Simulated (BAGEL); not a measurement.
# SiHF3 (SMILES F[SiH](F)F) at HF/6-31G(d) (density fitting with qzvpp-jkfit, spherical functions)

Aim: the energy change on altering one bond length of SiHF3 at HF/6-31G* (density fitting with qzvpp-jkfit, spherical functions), from 2 runs. 

Program for the calculation: BAGEL 1.2.2.

4 further runs of the same task are left out: 1 that didn't finish, 3 set aside as unsound or not needed.

## (1) Starting point

The species is SiHF3 (5 atoms), meant as a singlet with charge 0. SMILES: `F[SiH](F)F`. The shape is that of a PBE0-D4/def2-TZVP optimisation.

Bond lengths: F1–Si2 1.573 Å, Si2–F3 1.573 Å, Si2–F4 1.573 Å, Si2–H5 1.461 Å. Angles: F1–Si2–F3 108.3°, F1–Si2–F4 108.3°, F3–Si2–F4 108.3°, F1–Si2–H5 110.7°, F3–Si2–H5 110.7°, F4–Si2–H5 110.7°.

## (2) A single-point energy at HF/6-31G(d) (density fitting with qzvpp-jkfit, spherical functions)

Contents of job.json:

```json
{ "bagel" : [

{
  "title" : "molecule",
  "basis" : "6-31gs.json",
  "df_basis" : "qzvpp-jkfit",
  "angstrom" : "true",
  "geometry" : [
    { "atom" : "F", "xyz" : [      -0.447100,      -0.082200,       1.491300 ] },
    { "atom" : "Si", "xyz" : [       0.040700,       0.001700,      -0.001800 ] },
    { "atom" : "F", "xyz" : [      -0.597100,       1.281400,      -0.657200 ] },
    { "atom" : "F", "xyz" : [      -0.495900,      -1.263300,      -0.767200 ] },
    { "atom" : "H", "xyz" : [       1.499400,       0.062400,      -0.065100 ] }
  ]
},

{
  "title" : "hf",
  "charge" : 0
},

{
  "title" : "print",
  "file" : "orbitals.molden",
  "orbitals" : "true"
}

]}
```

The basis set 6-31G* is read from a file made from the Basis Set Exchange's data (not shown).

On the command line:

```bash
$ BAGEL_NUM_THREADS=1 BAGEL job.json > job.out
```

Log:

```text
* using 1 threads per process

  ===============================================================
  ===============================================================

  *** Geometry ***

  { "atom" : "F", "xyz" : [     -0.844897,     -0.155335,      2.818149 ] },
  { "atom" : "Si", "xyz" : [      0.076912,      0.003213,     -0.003402 ] },
  { "atom" : "F", "xyz" : [     -1.128355,      2.421495,     -1.241928 ] },
  { "atom" : "F", "xyz" : [     -0.937115,     -2.387291,     -1.449798 ] },
  { "atom" : "H", "xyz" : [      2.833455,      0.117919,     -0.123021 ] },

  Number of auxiliary basis functions:      377

  Since a DF basis is specified, we compute 2- and 3-index integrals:
    o Being stored without compression. Storage requirement is 0.012 GB

  Number of basis functions:       62
  Number of electrons      :       42

    * METHOD: MOLECULE                             0.10

  *** RHF ***

  === Nuclear Repulsion ===
   188.4078504027

      * DIIS with orbital gradients will be used.

  === RHF iteration (6-31gs.json) ===
      0       -587.74566053          0.03060418           0.03
      1       -587.91864679          0.01886367           0.03
      2       -588.01171468          0.00095152           0.03
      3       -588.01215642          0.00011203           0.03
      4       -588.01216334          0.00002377           0.03
      5       -588.01216369          0.00000486           0.03
      6       -588.01216371          0.00000119           0.03
      7       -588.01216371          0.00000012           0.03
      8       -588.01216371          0.00000006           0.03
      9       -588.01216371          0.00000001           0.03
     10       -588.01216371          0.00000000           0.03
    * SCF iteration converged.

    * Permanent dipole moment:
           (   -0.594442,    -0.024771,     0.026044) a.u.

    * METHOD: HF                                   0.39

    * METHOD: PRINT                                0.01

  ===============================================================
```

Wall time 0.66 s (1 thread of Arm Neoverse V2, shared host).

## (3) The distorted shape, same level

Contents of hf.json:

```json
{ "bagel" : [

{
  "title" : "molecule",
  "basis" : "6-31gs.json",
  "df_basis" : "qzvpp-jkfit",
  "angstrom" : "true",
  "geometry" : [
    { "atom" : "F", "xyz" : [       0.196830,       1.435823,       2.409794 ] },
    { "atom" : "Si", "xyz" : [       0.684630,       1.519723,       0.916694 ] },
    { "atom" : "F", "xyz" : [       0.046830,       2.799423,       0.261294 ] },
    { "atom" : "F", "xyz" : [      -0.495900,      -1.263300,      -0.767200 ] },
    { "atom" : "H", "xyz" : [       2.143330,       1.580423,       0.853394 ] }
  ]
},

{ "title" : "hf" },

{ "title" : "print", "file" : "orbitals.molden", "orbitals" : "true" }

]}
```

The basis set 6-31G* is read from a file made from the Basis Set Exchange's data (not shown).

On the command line:

```bash
$ BAGEL_NUM_THREADS=1 BAGEL hf.json > hf.out
```

Log:

```text
* using 1 threads per process

  ===============================================================
  ===============================================================

  *** Geometry ***

  { "atom" : "F", "xyz" : [      0.371955,      2.713312,      4.553851 ] },
  { "atom" : "Si", "xyz" : [      1.293763,      2.871860,      1.732301 ] },
  { "atom" : "F", "xyz" : [      0.088496,      5.290143,      0.493774 ] },
  { "atom" : "F", "xyz" : [     -0.937115,     -2.387291,     -1.449798 ] },
  { "atom" : "H", "xyz" : [      4.050307,      2.986567,      1.612681 ] },

  Number of auxiliary basis functions:      377

  Since a DF basis is specified, we compute 2- and 3-index integrals:
    o Being stored without compression. Storage requirement is 0.012 GB

  Number of basis functions:       62
  Number of electrons      :       42

    * METHOD: MOLECULE                             0.10

  *** RHF ***

  === Nuclear Repulsion ===
   151.1664114060

      * DIIS with orbital gradients will be used.

  === RHF iteration (6-31gs.json) ===
      0       -587.27392376          0.03343829           0.03
      1       -586.36537525          0.04235610           0.03
      2       -587.55578395          0.01537041           0.03
      3       -587.63306520          0.00810256           0.03
      4       -587.66923545          0.00299794           0.03
      5       -587.68241665          0.00142737           0.03
      6       -587.68833031          0.00053894           0.03
      7       -587.68867242          0.00015600           0.03
      8       -587.68870852          0.00004355           0.03
      9       -587.68870905          0.00001626           0.03
     10       -587.68870928          0.00000422           0.03
     11       -587.68870928          0.00000316           0.03
     12       -587.68870929          0.00000048           0.03
     13       -587.68870929          0.00000015           0.03
     14       -587.68870929          0.00000007           0.03
     15       -587.68870929          0.00000005           0.03
     16       -587.68870929          0.00000003           0.03
     17       -587.68870929          0.00000002           0.03
     18       -587.68870929          0.00000001           0.03
    * SCF iteration converged.

    * Permanent dipole moment:
           (   -1.754386,    -2.583287,    -1.516828) a.u.

    * METHOD: HF                                   0.60

    * METHOD: PRINT                                0.01

  ===============================================================
```

It took 0.86 s on 1 thread of Arm Neoverse V2, shared host.

## (4) Summary of results

At HF/6-31G* (density fitting with qzvpp-jkfit, spherical functions):

```
                                                          quantity          value
                                         first shape: total energy  -588.01216 Eh
                                        first shape: dipole moment         1.51 D
                                          first shape: HOMO energy      -15.25 eV
                                          first shape: LUMO energy        4.98 eV
                                        first shape: HOMO–LUMO gap       20.23 eV
                                     distorted shape: total energy  -587.68871 Eh
                                    distorted shape: dipole moment         8.82 D
                                      distorted shape: HOMO energy       -9.56 eV
                                      distorted shape: LUMO energy       -2.59 eV
                                    distorted shape: HOMO–LUMO gap        6.96 eV
energy change with the Si2–F4 bond stretched from 1.573 to 3.460 Å       8.802 eV
```

**Reading.** One bond (distorted shape) is far stretched, which a spin-restricted single reference describes badly; a broken-symmetry solution may lie lower. With the Si2–F4 bond stretched from 1.573 to 3.460 Å the energy rises by 8.80 eV (203 kcal/mol). The first shape isn't relaxed at this level, so the change isn't measured from a minimum. A restricted reference can't describe the breaking bond well at this length.
